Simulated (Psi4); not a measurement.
**HF/3-21G run of BGeNH6 (SMILES B[NH][GeH3])**

Aim: the energy change on altering one bond length of BGeNH6 at HF/3-21G, from 2 runs. 

Program for the calculation: Psi4 1.11.

2 further runs of the same task are left out: 2 set aside as unsound or not needed.

### 1 Starting point

BGeNH6 has 9 atoms, charge 0, and is taken as a singlet. SMILES: `B[NH][GeH3]`. The coordinates come from a PBE0-D4/def2-TZVP relaxation.

Bond lengths: B1–N2 1.392 Å, N2–Ge3 1.854 Å, B1–H4 1.199 Å, B1–H5 1.199 Å, N2–H6 1.010 Å, Ge3–H7 1.538 Å, Ge3–H8 1.530 Å, Ge3–H9 1.538 Å. Some angles: B1–N2–Ge3 126.2°, B1–N2–H6 117.9°, Ge3–N2–H6 115.9°, N2–B1–H4 119.2°, N2–B1–H5 119.6°, N2–Ge3–H7 109.1°, N2–Ge3–H8 106.5°, N2–Ge3–H9 109.1°, H4–B1–H5 121.2°, H7–Ge3–H8 111.5°.

### 2 The energy at HF/3-21G

File input.dat:

```
memory 1600 MB

molecule {
  0 1
  B
  N 1 1.391923
  Ge 2 1.853587 1 126.22471
  H 1 1.199334 2 119.19094 3 -0.01862
  H 1 1.199186 4 121.24037 2 179.9922
  H 2 1.009785 1 117.87217 5 -0.01467
  H 3 1.538344 2 109.09844 6 -59.52297
  H 3 1.529696 7 111.48374 2 117.29301
  H 3 1.538234 8 111.50349 7 -122.22673
  symmetry c1
}

set {
  basis         3-21G
  puream        true
  e_convergence 1e-09
  d_convergence 1e-08
  scf_type      pk
}

E, wfn = energy("hf", return_wfn=True)
print_variables()
```

Run with:

```console
$ psi4 -n 1 input.dat output.dat
```

output.dat:

```text
[...]
  Running in c1 symmetry.
[...]
  Nuclear repulsion =  177.534477274152778
[...]
  Multiplicity = 1
[...]
  Nalpha       = 25
  Nbeta        = 25
[...]
    Number of basis functions: 52
[...]
   @RHF iter   1: -2147.10904372115010   -4.28330e+00   1.55623e-02 DIIS/ADIIS
[...]
   @RHF iter  10: -2147.54828151078709   -7.73070e-12   6.84858e-09 DIIS
[...]
    Orbital Energies [Eh]
    ---------------------
    Doubly Occupied:
       1A   -402.723376     2A    -51.948571     3A    -45.960391
       4A    -45.960289     5A    -45.960248     6A    -15.476269
       7A     -7.546430     8A     -7.167963     9A     -5.121951
      10A     -5.121430    11A     -5.121410    12A     -1.572522
      13A     -1.570291    14A     -1.570076    15A     -1.568120
      16A     -1.567892    17A     -1.136687    18A     -0.745338
      19A     -0.704327    20A     -0.588203    21A     -0.523351
      22A     -0.500411    23A     -0.477849    24A     -0.438678
      25A     -0.414366
[...]
  @RHF Final Energy: -2147.54828151078709
   => Energetics <=
    Nuclear Repulsion Energy =            177.5344772741527777
    One-Electron Energy =               -3347.1926372711491240
    Two-Electron Energy =                1022.1098784862094817
    Total Energy =                      -2147.5482815107870920
[...]
 Multipole Moments:
 ------------------------------------------------------------------------------------
     Multipole            Electronic (a.u.)      Nuclear  (a.u.)        Total (a.u.)
 ------------------------------------------------------------------------------------
 L = 1.  Multiply by 2.5417464519 to convert [e a0] to [Debye]
 Dipole X            :         -0.0009103            0.0006512           -0.0002591
 Dipole Y            :         -4.3628884            4.3892256            0.0263372
 Dipole Z            :          6.0811127           -5.3559039            0.7252087
 Magnitude           :                                                    0.7256869
[...]
```

Wall time 1.3 s (1 thread of Intel Xeon 6975P-C (Granite Rapids), shared host); peak memory 0.21 GiB.

### 3 The distorted shape at the same level

File input.inp:

```
memory 1600 MB

molecule {
  0 1
  B     -0.686444     0.120733    -0.906941
  N      0.164256     0.178333     0.193259
  Ge     0.852756    -1.270167     1.122559
  H     -1.030344    -0.949467    -1.325041
  H     -1.249100     1.647000    -1.674800
  H      0.441456     1.089633     0.528459
  H      2.389156    -1.223567     1.060859
  H      0.302456    -2.523967     0.440559
  H      0.404856    -1.184767     2.591659
  symmetry c1
}

set globals {
  puream        true
  e_convergence 1e-09
  d_convergence 1e-08
  scf_type      pk
}

E, wfn = energy("scf/3-21G", return_wfn=True)
oeprop(wfn, "WIBERG_LOWDIN_INDICES", "LOWDIN_CHARGES", "QUADRUPOLE", title="SCF")
print_variables()
```

Run with:

```console
$ psi4 -n 1 input.inp input.out
```

input.out:

```text
[...]
  Running in c1 symmetry.
[...]
  Nuclear repulsion =  175.843522339760852
[...]
  Multiplicity = 1
[...]
  Nalpha       = 25
  Nbeta        = 25
[...]
    Number of basis functions: 52
[...]
   @RHF iter   1: -2147.03682274038147   -4.37590e+00   1.56080e-02 DIIS/ADIIS
[...]
   @RHF iter  11: -2147.47761059676941   -4.54747e-13   3.69881e-09 DIIS
[...]
    Orbital Energies [Eh]
    ---------------------
    Doubly Occupied:
       1A   -402.733497     2A    -51.958696     3A    -45.970509
       4A    -45.970428     5A    -45.970354     6A    -15.492222
       7A     -7.609115     8A     -7.178257     9A     -5.132245
      10A     -5.131837    11A     -5.131601    12A     -1.583113
      13A     -1.580609    14A     -1.580339    15A     -1.578313
      16A     -1.578087    17A     -1.152678    18A     -0.752979
      19A     -0.717078    20A     -0.563134    21A     -0.538703
      22A     -0.510670    23A     -0.486776    24A     -0.427584
      25A     -0.368444
[...]
  @RHF Final Energy: -2147.47761059676941
   => Energetics <=
    Nuclear Repulsion Energy =            175.8435223397608524
    One-Electron Energy =               -3343.2477260160867445
    Two-Electron Energy =                1019.9265930795562554
    Total Energy =                      -2147.4776105967694093
[...]
 Multipole Moments:
 ------------------------------------------------------------------------------------
     Multipole            Electronic (a.u.)      Nuclear  (a.u.)        Total (a.u.)
 ------------------------------------------------------------------------------------
 L = 1.  Multiply by 2.5417464519 to convert [e a0] to [Debye]
 Dipole X            :          4.1571892           -3.5130228            0.6441664
 Dipole Y            :         -5.0314195            4.6632028           -0.3682168
 Dipole Z            :          5.5157609           -4.6716789            0.8440820
 Magnitude           :                                                    1.1238365
 L = 2.  Multiply by 1.3450342976 to convert [e a0^2] to [Debye ang]
 Quadrupole XX       :       -102.2353597           74.5215598          -27.7137999
 Quadrupole XY       :         65.5032851          -63.1946381            2.3086470
[...]
```

Run time: 1.3 s. Hardware: 1 thread of Intel Xeon 6975P-C (Granite Rapids), shared host; peak memory 0.21 GiB.

### 4 Outcome

At HF/3-21G:

```
                                                         quantity           value
                                        first shape: total energy  -2147.54828 Eh
                                       first shape: dipole moment          1.84 D
                                         first shape: HOMO energy       -11.28 eV
                                         first shape: LUMO energy         4.12 eV
                                       first shape: HOMO–LUMO gap        15.40 eV
                                    distorted shape: total energy  -2147.47761 Eh
                                   distorted shape: dipole moment          2.86 D
                                     distorted shape: HOMO energy       -10.03 eV
                                     distorted shape: LUMO energy         3.86 eV
                                   distorted shape: HOMO–LUMO gap        13.89 eV
energy change with the B1–H5 bond stretched from 1.199 to 1.799 Å        1.923 eV
```

What this shows: With the B1–H5 bond stretched from 1.199 to 1.799 Å the energy rises by 1.92 eV (44 kcal/mol). The first shape isn't relaxed at this level, so the change isn't measured from a minimum.
